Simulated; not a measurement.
# Sn3C: one candidate of a structure search, part 2 of 3

Where does this trial cell of Sn3C go when cell and atoms are let free?

DFT PBE, scalar-relativistic, plane waves, PAW. The steps go on from the part before.

### 3 Rough relaxation on the coarse mesh

The input, input.yaml:

```yaml
crystal:
  lattice:
    - [4.84300319, 0.0, 0.0]
    - [-2.42150159, 4.19416379, 0.0]
    - [0.0, 0.0, 5.55713861]
  atoms:
    - { symbol: Sn, position: [0.5, 0.0, 0.0] }
    - { symbol: Sn, position: [0.0, 0.5, 0.0] }
    - { symbol: Sn, position: [0.5, 0.5, 0.0] }
    - { symbol: C, position: [0.0, 0.0, 0.5] }
basis:
  ecutwfc: 420
kpoints:
  mp_grid: { grid: [6, 6, 4] }
hamiltonian:
  xc: pbe
scf:
  occupations: { method: gaussian, width: 0.1 }
  lower_state_search: "off"
output:
  forces: true
  stress: true
  eigenvalues: true
relax:
  adjacent_minimum: "off"
  f_tol: 0.04
  max_steps: 70
  cell: { stress_tol: 0.4 }
```

Run with:

```bash
$ dft run input.yaml --threads 1 --pin off --max-ram 2560MiB --backend cpu --events-out ev --progress --plain --runs-dir out
```

What it wrote:

```text
Warning: RAYON_NUM_THREADS=1 ignored (pool sized by the plan → 1); use --threads N
Engine: dft, x86_64-unknown-linux-gnu
Pseudopotentials: kind: paw
Pseudopotential: Sn, paw, valence charge 14, recommended cutoff 420 eV (normal), Sn.paw
Pseudopotential: C, paw, valence charge 4, recommended cutoff 420 eV (normal), C.paw
Functional definition: PBE
  parameter kappa = 0.804
  parameter beta = 0.06672455060314922
  exchange = pbe_x(kappa = kappa, mu = beta*pi^2/3)
  correlation = pbe_c(beta = beta)
Crystal: 4 atoms, lattice volume = 112.879 Å³
Basis set: ecut = 420 eV, 2209 PW (Γ), exchange–correlation on 72×72×80 points (8 copies of the dense FFT grid, shifted against one another)
Bands: 28, of which v1, the nominal top of the filled ones, is band 23 counted from 1 (22 counted from 0)
Symmetry: 24 space group operations
Space group: P6/mmm (ITA 191), of the structure as read, at distance tolerance 4.8e-5 Å
k-points: 21 of 144
Non-local potential: Sn, projectors of the file, l = 0: 2, l = 1: 2, l = 2: 2, l = 3: 2
Non-local potential: C, projectors of the file, l = 0: 2, l = 1: 2, l = 2: 1
PAW form: soft (Blöchl's): semilocal exchange-correlation on the pseudo side does not see the compensation charge
PAW one-centre angular grid: Sn, 590 points (default); XC on 64 Gauss nodes
PAW one-centre angular grid: C, 110 points (default); XC on 64 Gauss nodes
Initial density: superposition of atomic densities (neutral atoms: chi_scale 0, normalization atom), corrected by the library's trained network
Initial wavefunctions: pseudopotential atomic-orbital guess
Functional: x = pbe(κ = 0.804, μ = 0.2195149727645171), c = pbe(β = 0.06672455060314922)
SCF iter   1: F=—  HF=-18308.557849 eV  |F-HF|=—  |Δ(HF+E_count)|=         —  Δρ=1.34e-2  dr2=5.85e-1  ethr=1.77e-3  ⟨swp⟩=9.0  Hψ=3315  notcnv=0
preconditioner: auto → LDOS  [metal: Δε(μ)=0.030 eV  Ē_g=18.414 eV  σ=0.100 eV  W_gap=0.17  n_scr=22 (ndim 8)  ℏωp=23.7 eV  f_vac=0.108  D(μ)=3.39/eV (n_scr^D=22)  β→1.0]
SCF iter   2: F=—  HF=-18308.513664 eV  |F-HF|=—  |Δ(HF+E_count)|=   4.42e-2  Δρ=5.15e-3  dr2=1.00e-1  ethr=1.27e-3  ⟨swp⟩=2.0  Hψ=838  notcnv=0  defer=3
SCF iter   3: F=—  HF=-18308.506912 eV  |F-HF|=—  |Δ(HF+E_count)|=   6.75e-3  Δρ=1.90e-3  dr2=9.48e-3  ethr=2.18e-4  ⟨swp⟩=1.5  Hψ=602  notcnv=0  defer=3
SCF iter   4: F=—  HF=-18308.506348 eV  |F-HF|=—  |Δ(HF+E_count)|=   5.63e-4  Δρ=3.60e-4  dr2=1.58e-4  ethr=2.06e-5  ⟨swp⟩=1.7  Hψ=647  notcnv=0  defer=2
SCF iter   5: F=—  HF=-18308.506347 eV  |F-HF|=—  |Δ(HF+E_count)|=   9.08e-7  Δρ=1.41e-4  dr2=1.77e-5  ethr=3.44e-7  ⟨swp⟩=2.1  Hψ=1082  notcnv=0  defer=2
SCF iter   6: F=—  HF=-18308.506345 eV  |F-HF|=—  |Δ(HF+E_count)|=   2.57e-6  Δρ=3.83e-5  dr2=2.21e-6  ethr=3.84e-8  ⟨swp⟩=2.0  Hψ=1073  notcnv=0  defer=2
SCF iter   7: F=—  HF=-18308.506345 eV  |F-HF|=—  |Δ(HF+E_count)|=   1.23e-7  Δρ=1.29e-5  dr2=2.98e-7  ethr=4.81e-9  ⟨swp⟩=2.9  Hψ=1121  notcnv=0  defer=2
SCF iter   8: F=-18308.506345 eV  HF=-18308.506345 eV  |F-HF|=1.59e-8  |Δ(HF+E_count)|=   7.26e-8  Δρ=3.11e-6  dr2=2.52e-8  ethr=2.17e-10  ⟨swp⟩=7.4  Hψ=2448  notcnv=0
SCF 1 converged in 8 iterations: F = -18308.506345 eV  dr2 = 2.52e-8
relax step   1: F+E_penalty+E_count = -18308.50634505 eV  Δ(F+E_penalty+E_count) = +0.000e0 eV  max|allowed force component| = 1.236e-29 eV/Å  Δτ_max = 0.0000 Å  P = +32.550 GPa  Ω = 112.879 Å³  (8 SCF iters, dr2 threshold 1.00e-7 eV, accepted)
Crystal: 4 atoms, lattice volume = 123.013 Å³
Basis set: ecut = 420 eV, 2449 PW (Γ), exchange–correlation on 72×72×80 points (8 copies of the dense FFT grid, shifted against one another)
Initial density: handed on by an earlier stage of this run
Initial wavefunctions: those handed on with the density
iter 1 solved again at ethr=3.20e-4 eV; its pass at ethr=3.10e-3 eV (dr2=1.47e-1 eV) is discarded
SCF iter   1: F=—  HF=-18311.439416 eV  |F-HF|=—  |Δ(HF+E_count)|=         —  Δρ=6.55e-3  dr2=1.45e-1  ethr=3.20e-4  ⟨swp⟩=1.0  Hψ=3984  notcnv=0
preconditioner: auto → LDOS  [metal: Δε(μ)=0.026 eV  Ē_g=17.725 eV  σ=0.100 eV  W_gap=0.15  n_scr=22 (ndim 8)  ℏωp=22.7 eV  f_vac=0.115  D(μ)=6.17/eV (n_scr^D=58)  β→1.0]
SCF iter   2: F=—  HF=-18311.427287 eV  |F-HF|=—  |Δ(HF+E_count)|=   1.21e-2  Δρ=1.66e-3  dr2=6.03e-3  ethr=3.15e-4  ⟨swp⟩=1.6  Hψ=603  notcnv=0
SCF iter   3: F=—  HF=-18311.427659 eV  |F-HF|=—  |Δ(HF+E_count)|=   3.72e-4  Δρ=9.60e-4  dr2=7.72e-4  ethr=1.31e-5  ⟨swp⟩=2.0  Hψ=1053  notcnv=0
SCF iter   4: F=—  HF=-18311.427196 eV  |F-HF|=—  |Δ(HF+E_count)|=   4.63e-4  Δρ=1.58e-4  dr2=6.98e-5  ethr=1.68e-6  ⟨swp⟩=2.0  Hψ=1063  notcnv=0
SCF iter   5: F=—  HF=-18311.427199 eV  |F-HF|=—  |Δ(HF+E_count)|=   2.53e-6  Δρ=2.90e-5  dr2=1.47e-6  ethr=1.52e-7  ⟨swp⟩=1.4  Hψ=597  notcnv=0
SCF iter   6: F=-18311.427199 eV  HF=-18311.427199 eV  |F-HF|=3.13e-8  |Δ(HF+E_count)|=   6.79e-7  Δρ=6.73e-6  dr2=8.64e-8  ethr=8.70e-10  ⟨swp⟩=7.1  Hψ=2785  notcnv=0
SCF 2 converged in 6 iterations: F = -18311.427199 eV  dr2 = 8.64e-8
relax step   2: F+E_penalty+E_count = -18311.42719947 eV  Δ(F+E_penalty+E_count) = -2.921e0 eV  max|allowed force component| = 1.484e-29 eV/Å  Δτ_max = 0.0000 Å  P = +17.486 GPa  Ω = 123.013 Å³  energy of the carried Pulay correction = -5.935e-3 eV  (6 SCF iters, dr2 threshold 4.00e-7 eV, accepted)
Crystal: 4 atoms, lattice volume = 130.128 Å³
Basis set: ecut = 420 eV, 2543 PW (Γ), exchange–correlation on 72×72×80 points (8 copies of the dense FFT grid, shifted against one another)
iter 1 solved again at ethr=3.77e-4 eV; its pass at ethr=3.10e-3 eV (dr2=1.73e-1 eV) is discarded
SCF iter   1: F=—  HF=-18313.225531 eV  |F-HF|=—  |Δ(HF+E_count)|=         —  Δρ=6.69e-3  dr2=1.73e-1  ethr=3.77e-4  ⟨swp⟩=1.0  Hψ=3944  notcnv=0
preconditioner: auto → LDOS  [metal: Δε(μ)=0.011 eV  Ē_g=17.369 eV  σ=0.100 eV  W_gap=0.06  n_scr=20 (ndim 8)  ℏωp=22.1 eV  f_vac=0.102  D(μ)=6.97/eV (n_scr^D=70)  β→1.0]
SCF iter   2: F=—  HF=-18313.213298 eV  |F-HF|=—  |Δ(HF+E_count)|=   1.22e-2  Δρ=2.54e-3  dr2=2.46e-2  ethr=3.76e-4  ⟨swp⟩=1.2  Hψ=592  notcnv=0
SCF iter   3: F=—  HF=-18313.212340 eV  |F-HF|=—  |Δ(HF+E_count)|=   9.58e-4  Δρ=1.33e-3  dr2=1.52e-3  ethr=5.34e-5  ⟨swp⟩=3.0  Hψ=1076  notcnv=0
SCF iter   4: F=—  HF=-18313.211475 eV  |F-HF|=—  |Δ(HF+E_count)|=   8.65e-4  Δρ=3.05e-4  dr2=2.68e-4  ethr=3.31e-6  ⟨swp⟩=2.0  Hψ=1066  notcnv=0
SCF iter   5: F=—  HF=-18313.211470 eV  |F-HF|=—  |Δ(HF+E_count)|=   5.29e-6  Δρ=7.51e-5  dr2=1.19e-5  ethr=5.82e-7  ⟨swp⟩=1.0  Hψ=589  notcnv=0
SCF iter   6: F=—  HF=-18313.211471 eV  |F-HF|=—  |Δ(HF+E_count)|=   1.75e-6  Δρ=2.08e-5  dr2=5.56e-7  ethr=2.60e-8  ⟨swp⟩=2.0  Hψ=719  notcnv=0
SCF iter   7: F=-18313.211471 eV  HF=-18313.211471 eV  |F-HF|=2.78e-8  |Δ(HF+E_count)|=   1.12e-7  Δρ=4.71e-6  dr2=5.56e-8  ethr=8.70e-10  ⟨swp⟩=6.7  Hψ=2406  notcnv=0
SCF 3 converged in 7 iterations: F = -18313.211471 eV  dr2 = 5.56e-8
relax step   3: F+E_penalty+E_count = -18313.21147140 eV  Δ(F+E_penalty+E_count) = -1.784e0 eV  max|allowed force component| = 1.136e-28 eV/Å  Δτ_max = 0.0000 Å  P = +8.235 GPa  Ω = 130.128 Å³  energy of the carried Pulay correction = -9.921e-3 eV  (7 SCF iters, dr2 threshold 4.00e-7 eV, accepted)
[... from here on, the SCF cycles and remarks between the steps are left out ...]
relax step   4: F+E_penalty+E_count = -18314.16667067 eV  Δ(F+E_penalty+E_count) = -9.552e-1 eV  max|allowed force component| = 6.324e-29 eV/Å  Δτ_max = 0.0000 Å  P = +3.531 GPa  Ω = 132.224 Å³  energy of the carried Pulay correction = -1.121e-2 eV  (7 SCF iters, dr2 threshold 4.00e-7 eV, accepted)
relax step   5: F+E_penalty+E_count = -18314.73709261 eV  Δ(F+E_penalty+E_count) = -5.704e-1 eV  max|allowed force component| = 4.220e-29 eV/Å  Δτ_max = 0.0000 Å  P = +0.993 GPa  Ω = 130.817 Å³  energy of the carried Pulay correction = -1.067e-2 eV  (6 SCF iters, dr2 threshold 4.00e-7 eV, accepted)
relax step   6: F+E_penalty+E_count = -18315.15810356 eV  Δ(F+E_penalty+E_count) = -4.210e-1 eV  max|allowed force component| = 3.050e-29 eV/Å  Δτ_max = 0.0000 Å  P = -0.379 GPa  Ω = 126.882 Å³  energy of the carried Pulay correction = -8.775e-3 eV  (6 SCF iters, dr2 threshold 4.00e-7 eV, accepted)
relax step   7: F+E_penalty+E_count = -18315.51657768 eV  Δ(F+E_penalty+E_count) = -3.585e-1 eV  max|allowed force component| = 2.541e-29 eV/Å  Δτ_max = 0.0000 Å  P = -1.150 GPa  Ω = 121.412 Å³  energy of the carried Pulay correction = -5.938e-3 eV  (6 SCF iters, dr2 threshold 4.00e-7 eV, accepted)
relax step   8: F+E_penalty+E_count = -18315.88641140 eV  Δ(F+E_penalty+E_count) = -3.698e-1 eV  max|allowed force component| = 2.574e-29 eV/Å  Δτ_max = 0.0000 Å  P = -1.539 GPa  Ω = 114.845 Å³  energy of the carried Pulay correction = -2.304e-3 eV  (6 SCF iters, dr2 threshold 4.00e-7 eV, accepted)
relax step   9: F+E_penalty+E_count = -18316.33329146 eV  Δ(F+E_penalty+E_count) = -4.469e-1 eV  max|allowed force component| = 5.604e-29 eV/Å  Δτ_max = 0.0000 Å  P = -1.475 GPa  Ω = 108.010 Å³  energy of the carried Pulay correction = +1.726e-3 eV  (6 SCF iters, dr2 threshold 4.00e-7 eV, accepted)
relax step  10: F+E_penalty+E_count = -18316.77240878 eV  Δ(F+E_penalty+E_count) = -4.391e-1 eV  max|allowed force component| = 1.637e-29 eV/Å  Δτ_max = 0.0000 Å  P = -1.332 GPa  Ω = 101.205 Å³  energy of the carried Pulay correction = +6.005e-3 eV  (7 SCF iters, dr2 threshold 4.00e-7 eV, accepted)
relax step  11: F+E_penalty+E_count = -18317.02007008 eV  Δ(F+E_penalty+E_count) = -2.477e-1 eV  max|allowed force component| = 3.387e-29 eV/Å  Δτ_max = 0.0000 Å  P = +0.440 GPa  Ω = 93.899 Å³  energy of the carried Pulay correction = +1.094e-2 eV  (6 SCF iters, dr2 threshold 4.00e-7 eV, accepted)
relax step  12: F+E_penalty+E_count = -18317.03334047 eV  Δ(F+E_penalty+E_count) = -1.327e-2 eV  max|allowed force component| = 1.892e-29 eV/Å  Δτ_max = 0.0000 Å  P = +1.492 GPa  Ω = 91.390 Å³  energy of the carried Pulay correction = +1.270e-2 eV  (6 SCF iters, dr2 threshold 4.00e-7 eV, accepted)
relax step  13: F+E_penalty+E_count = -18317.03674186 eV  Δ(F+E_penalty+E_count) = -3.401e-3 eV  max|allowed force component| = 7.389e-29 eV/Å  Δτ_max = 0.0000 Å  P = -0.702 GPa  Ω = 94.075 Å³  energy of the carried Pulay correction = +1.073e-2 eV  (6 SCF iters, dr2 threshold 4.00e-7 eV, accepted)
relax step  14: F+E_penalty+E_count = -18317.04069673 eV  Δ(F+E_penalty+E_count) = -3.955e-3 eV  max|allowed force component| = 5.576e-29 eV/Å  Δτ_max = 0.0000 Å  P = +0.031 GPa  Ω = 93.250 Å³  energy of the carried Pulay correction = +1.134e-2 eV  (6 SCF iters, dr2 threshold 4.00e-7 eV, accepted)
relax step  15: F+E_penalty+E_count = -18317.16227324 eV  Δ(F+E_penalty+E_count) = -1.216e-1 eV  max|allowed force component| = 4.214e-29 eV/Å  Δτ_max = 0.0000 Å  P = +1.573 GPa  Ω = 93.250 Å³  stress off target by 2.30e0 GPa  SCF on the basis re-selected at this cell (its energy is not comparable with the rows above)  (7 SCF iters)
relax step  16: F+E_penalty+E_count = -18317.20031910 eV  Δ(F+E_penalty+E_count) = -3.805e-2 eV  max|allowed force component| = 1.157e-29 eV/Å  Δτ_max = 0.0000 Å  P = +0.397 GPa  Ω = 95.102 Å³  energy of the carried Pulay correction = -9.522e-4 eV  (6 SCF iters, dr2 threshold 4.00e-7 eV, accepted)
relax step  17: F+E_penalty+E_count = -18317.21976279 eV  Δ(F+E_penalty+E_count) = -1.944e-2 eV  max|allowed force component| = 6.212e-30 eV/Å  Δτ_max = 0.0000 Å  P = -0.028 GPa  Ω = 96.104 Å³  energy of the carried Pulay correction = -1.499e-3 eV  (6 SCF iters, dr2 threshold 4.00e-7 eV, accepted)
relax step  18: F+E_penalty+E_count = -18317.09452494 eV  Δ(F+E_penalty+E_count) = +1.252e-1 eV  max|allowed force component| = 2.630e-29 eV/Å  Δτ_max = 0.0000 Å  P = +2.211 GPa  Ω = 96.866 Å³  energy of the carried Pulay correction = -2.033e-3 eV  (7 SCF iters, dr2 threshold 4.00e-7 eV, rejected (line search))
relax step  19: F+E_penalty+E_count = -18317.22303944 eV  Δ(F+E_penalty+E_count) = -3.277e-3 eV  max|allowed force component| = 6.363e-29 eV/Å  Δτ_max = 0.0000 Å  P = -0.092 GPa  Ω = 96.420 Å³  energy of the carried Pulay correction = -1.665e-3 eV  (8 SCF iters, accepted)
relax step  20: F+E_penalty+E_count = -18317.22492957 eV  Δ(F+E_penalty+E_count) = -1.890e-3 eV  max|allowed force component| = 3.103e-29 eV/Å  Δτ_max = 0.0000 Å  P = +0.186 GPa  Ω = 96.516 Å³  energy of the carried Pulay correction = -1.742e-3 eV  (6 SCF iters, dr2 threshold 4.00e-7 eV, accepted)
Basis set: ecut = 420 eV, 1917 PW (Γ), exchange–correlation on 90×90×40 points (8 copies of the dense FFT grid, shifted against one another)
iter 1 solved again at ethr=2.77e-7 eV; its pass at ethr=3.10e-3 eV (dr2=1.27e-4 eV) is discarded
SCF iter   1: F=—  HF=-18317.228051 eV  |F-HF|=—  |Δ(HF+E_count)|=         —  Δρ=1.55e-4  dr2=1.11e-5  ethr=2.77e-7  ⟨swp⟩=3.0  Hψ=4139  notcnv=0
preconditioner: auto → Kerker (q_TF=auto, 2.411 Å⁻¹)  [metal: Δε(μ)=0.013 eV  Ē_g=17.649 eV  σ=0.100 eV  W_gap=0.07  n_scr=20 (ndim 8)  ℏωp=25.6 eV  f_vac=0.000  D(μ)=4.71/eV (n_scr^D=32)]
SCF iter   2: F=—  HF=-18317.228079 eV  |F-HF|=—  |Δ(HF+E_count)|=   2.83e-5  Δρ=8.04e-5  dr2=2.06e-6  ethr=2.41e-8  ⟨swp⟩=2.0  Hψ=703  notcnv=0
SCF iter   3: F=—  HF=-18317.228085 eV  |F-HF|=—  |Δ(HF+E_count)|=   6.25e-6  Δρ=1.04e-5  dr2=7.11e-8  ethr=4.49e-9  ⟨swp⟩=2.0  Hψ=761  notcnv=0
SCF iter   4: F=—  HF=-18317.228085 eV  |F-HF|=—  |Δ(HF+E_count)|=   8.63e-8  Δρ=2.65e-6  dr2=1.05e-8  ethr=1.54e-10  ⟨swp⟩=2.0  Hψ=759  notcnv=0
iter 5 did not close the SCF: its close was put off for the readings that it lacked (scf_convergence_deferred on its scf_iter line)
SCF iter   5: F=-18317.228085 eV  HF=-18317.228085 eV  |F-HF|=7.28e-11  |Δ(HF+E_count)|=  9.90e-10  Δρ=9.98e-7  dr2=1.06e-9  ethr=2.29e-11  ⟨swp⟩=3.0  Hψ=1104  notcnv=0
SCF iter   6: F=-18317.228085 eV  HF=-18317.228085 eV  |F-HF|=2.18e-11  |Δ(HF+E_count)|=  2.76e-10  Δρ=1.65e-7  dr2=3.54e-11  ethr=2.30e-12  ⟨swp⟩=2.8  Hψ=1850  notcnv=0
SCF 21 converged in 6 iterations: F = -18317.228085 eV  dr2 = 3.54e-11
relax step  21: F+E_penalty+E_count = -18317.22808539 eV  Δ(F+E_penalty+E_count) = -3.156e-3 eV  max|allowed force component| = 3.471e-29 eV/Å  Δτ_max = 0.0000 Å  P = +0.216 GPa  Ω = 96.516 Å³  stress off target by 2.94e-1 GPa  SCF on the basis re-selected at this cell (its energy is not comparable with the rows above)  (6 SCF iters)
basis re-selected at this cell: Δ(F+E_penalty+E_count) = -3.156e-3 eV, ΔP = +0.030 GPa vs the last step (what re-selecting the basis moved, of the pressure what is left beyond the Pulay correction that the steps carried, after the strain that the cell walked since its last selection, with what the two solves' SCF thresholds leave and, on support functions, any second-order correction that the steps lacked; it is no measure of the basis error at this ecutwfc). The dense FFT grid was sized anew with the basis: this SCF ran on 45×45×20 points, the steps before it on 40×40×24, so part of this shift can come from that change (see relax.cell in the input reference). This SCF's stress stands 2.94e-1 GPa from its target on what of the cell is left free (relax.cell.stress_tol is 4.00e-1 GPa) and its largest allowed force component is 3.47e-29 eV/Å (relax.f_tol is 4.00e-2 eV/Å): within both
SCF converged after 6 iterations
Free energy (F): -18317.228085 eV
Harris-Foulkes:  -18317.228085 eV  (|F-HF|=2.18e-11)
Internal energy: -18317.204573 eV  (E = F + TS)
E sigma→0 (E₀):  -18317.216329 eV
Entropy (-TS):   -0.023513 eV (-5.878 meV/atom)
Fermi energy:    9.492215 eV
--- Per-component energies (eV) ---
  E_band       = -292.797171
  E_kinetic    = 631.419879
  E_local      = -2984.047523  (includes V_loc(G=0)·N_el)
  E_nonlocal   = -68.789678
  E_hartree    = 1768.048693
  E_xc         = -1191.731772
  E_vxc        = -341.957747  (∫ρ·V_xc dr)
  E_paw        = -12503.440549  (= ΣΔE_a)
  E_vpaw       = -1065.519658  (= ΣTr[D̂ρ^β])
  E_aug_tail   = -0.000001  (compensation charges beyond the density's cutoff)
  E_ewald      = -3968.663622
  E_smearing   = -0.023513  (= −TS)
  E_closure    = 0.000000  (closes the sum)
  Σ components = -18317.228085   (vs F -18317.228085, Δ=0.00e0)
--- Forces (eV/Å), atoms counted from 1 ---
  atom   1  Sn     0.00000000     0.00000000     0.00000000
  atom   2  Sn     0.00000000     0.00000000    -0.00000000
  atom   3  Sn     0.00000000     0.00000000     0.00000000
  atom   4  C      0.00000000     0.00000000     0.00000000
  max |Σ_I F_I| component: 1.30e-28 eV/Å
--- Stress (GPa, compression-positive) ---
        0.177386      -0.000000       0.000000
       -0.000000       0.177386      -0.000000
        0.000000      -0.000000       0.294227
  P = ⅓ Tr σ = 0.2163 GPa (2.163 kbar)
--- Band table (eV; the first three rows and the last of 21) ---
  k-point 0: bands = ["-12.6458", "-12.5574", "-12.5574", "-12.3695", "-12.3483", "-12.3483", "-12.1926", "-12.1541", "-12.1541", "-12.1505", "-12.1505", "-12.0988", "-12.0851", "-12.0851", "-12.0628", "-2.0145", "0.9766", "2.2761", "2.2761", "4.0920", "5.4882", "5.4882", "10.9828", "10.9828", "11.9120", "13.8190", "15.5215", "15.5356"]
  k-point 1: bands = ["-12.4405", "-12.3991", "-12.3991", "-12.3180", "-12.2910", "-12.2622", "-12.2622", "-12.2198", "-12.2198", "-12.1941", "-12.1778", "-12.1778", "-12.1278", "-12.1278", "-12.0555", "-0.8969", "1.5685", "3.4114", "3.4114", "5.2287", "6.6119", "6.6119", "9.0763", "10.7203", "11.1276", "11.1276", "13.4656", "13.4656"]
  k-point 2: bands = ["-12.4392", "-12.3757", "-12.3709", "-12.3709", "-12.3624", "-12.3624", "-12.2877", "-12.2687", "-12.2687", "-12.1471", "-12.1471", "-12.0699", "-12.0482", "-11.9174", "-11.9174", "1.5278", "2.2365", "4.9834", "6.7175", "6.7175", "7.0731", "7.5053", "7.5053", "8.0785", "9.3014", "9.3014", "9.5034", "9.5034"]
  k-point 20: bands = ["-12.3731", "-12.3731", "-12.3508", "-12.3306", "-12.3111", "-12.3111", "-12.2899", "-12.2669", "-12.2669", "-12.1913", "-12.1913", "-12.1522", "-12.0051", "-12.0051", "-11.9449", "1.6776", "3.4909", "3.4909", "5.4452", "5.5127", "5.5127", "7.5795", "8.2754", "10.0631", "10.0631", "10.4723", "10.4723", "12.9062"]
--- Relaxed structure (19 steps of the walk, 18 accepted, 2 SCFs on fresh bases) ---
  F+E_penalty+E_count = -18317.22808539 eV   max|allowed force component| = 3.471e-29 eV/Å   (the final SCF, on the basis selected at the relaxed cell)
  cell:  # Å, volume = 96.5157 Å³
    - [6.222950033418968, -3.7092910955795353e-9, -1.0533072635190127e-26]
    - [-3.111475013497144, 5.389232817276693, 1.5303502124756566e-17]
    - [-7.852469226180256e-33, 2.0276671756900686e-17, 2.877892606726164]
  atoms:
    - { symbol: Sn, position: [0.5, 6.88525810213858e-45, 6.310608849486907e-37] }
    - { symbol: Sn, position: [-5.001796036756577e-36, 0.5, -7.703719777548943e-34] }
    - { symbol: Sn, position: [0.4999999999999999, 0.49999999999999994, 0.0] }
    - { symbol: C, position: [0.0, 0.0, 0.4999999999999999] }
```

Run time: 1.8 min. Hardware: 1 thread of AMD EPYC 7R43 (Zen 3), shared host; peak memory 0.44 GiB.

The steps of the relaxation:

| step | E - E(step 1) (eV/cell) | largest force component (eV/Å) | pressure (GPa) | volume (Å³) |
| --- | --- | --- | --- | --- |
| 1 | 0.0000 | 0.0000 | 32.55 | 112.88 |
| 2 | -2.9209 | 0.0000 | 17.49 | 123.01 |
| 3 | -4.7051 | 0.0000 | 8.24 | 130.13 |
| 4 | -5.6603 | 0.0000 | 3.53 | 132.22 |
| 5 | -6.2307 | 0.0000 | 0.99 | 130.82 |
| 6 | -6.6518 | 0.0000 | -0.38 | 126.88 |
| 7 | -7.0102 | 0.0000 | -1.15 | 121.41 |
| 8 | -7.3801 | 0.0000 | -1.54 | 114.84 |
| 9 | -7.8269 | 0.0000 | -1.47 | 108.01 |
| 10 | -8.2661 | 0.0000 | -1.33 | 101.20 |
| 11 | -8.5137 | 0.0000 | 0.44 | 93.90 |
| 12 | -8.5270 | 0.0000 | 1.49 | 91.39 |
| 13 | -8.5304 | 0.0000 | -0.70 | 94.08 |
| 14 | -8.5344 | 0.0000 | 0.03 | 93.25 |
| 15 | -8.6559 | 0.0000 | 1.57 | 93.25 |
| 16 | -8.6940 | 0.0000 | 0.40 | 95.10 |
| 17 | -8.7134 | 0.0000 | -0.03 | 96.10 |
| 18 | -8.5882 | 0.0000 | 2.21 | 96.87 |
| 19 | -8.7167 | 0.0000 | -0.09 | 96.42 |
| 20 | -8.7186 | 0.0000 | 0.19 | 96.52 |
| 21 | -8.7217 | 0.0000 | 0.22 | 96.52 |

Step 1 is the start. Steps 15, 21 each repeat the geometry before them on a plane-wave basis chosen anew, so the energy can jump there without any move. Step 18 was tried and not accepted.

|  | before | after | change |
| --- | --- | --- | --- |
| a (Å) | 4.843 | 6.223 | +28.5 % |
| b (Å) | 4.843 | 6.223 | +28.5 % |
| c (Å) | 5.557 | 2.878 | -48.2 % |
| volume (Å³/atom) | 28.22 | 24.13 | -14.5 % |
| shortest distance (Å) | 2.422 | 2.878 | +18.8 % |
| space group (0.01 Å) | P6/mmm | P6/mmm | same |

The run keeps the 24 symmetry operations of the start, so it could not have lowered the symmetry.

### 4 Another rough relaxation

The end of the coarse run is made exact in the group found at a tolerance of 0.06 Å and reduced to its primitive cell.

Changes to input.yaml since step 3:

```diff
@@ -2,5 +2,5 @@
   lattice:
-    - [4.84300319, 0.0, 0.0]
-    - [-2.42150159, 4.19416379, 0.0]
-    - [0.0, 0.0, 5.55713861]
+    - [6.2229500334, 0.0, 0.0]
+    - [-3.1114750167, 5.3892328154, 0.0]
+    - [0.0, 0.0, 2.8778926067]
   atoms:
@@ -13,3 +13,3 @@
 kpoints:
-  mp_grid: { grid: [6, 6, 4] }
+  mp_grid: { grid: [3, 3, 6] }
 hamiltonian:
```

Run with:

```bash
$ dft run input.yaml --threads 1 --pin off --max-ram 2560MiB --backend cpu --events-out ev --progress --plain --runs-dir out
```

What it wrote (excerpt; [...] marks lines left out):

```text
[...]
relax step   5: F+E_penalty+E_count = -18317.23245328 eV  Δ(F+E_penalty+E_count) = -2.017e-4 eV  max|allowed force component| = 1.262e-29 eV/Å  Δτ_max = 0.0000 Å  P = -0.021 GPa  Ω = 95.338 Å³  stress off target by 2.58e-2 GPa  SCF on the basis re-selected at this cell (its energy is not [...]
SCF converged after 6 iterations
Free energy (F): -18317.232453 eV
[...]
E sigma→0 (E₀):  -18317.218562 eV
[...]
    - [6.062818215516932, -6.531970186868231e-34, -1.7418587164981949e-34]
    - [-3.031409107758466, 5.2505545931647015, 9.92189274799386e-34]
    - [-8.055475771496528e-35, 4.8332854628979175e-34, 2.9949376592496777]
  atoms:
    - { symbol: Sn, position: [0.5, 9.827571991188941e-35, 0.0] }
    - { symbol: Sn, position: [5.551115123125783e-17, 0.5000000000000001, 0.0] }
    - { symbol: Sn, position: [0.5, 0.5000000000000001, 2.1382117680737565e-50] }
    - { symbol: C, position: [-1.6231381135224077e-34, 5.062688601521576e-35, 0.5] }
```

It took 16 s on 1 thread of AMD EPYC 7R43 (Zen 3), shared host; peak memory 0.42 GiB.

(Continued in part 3 of 3.)
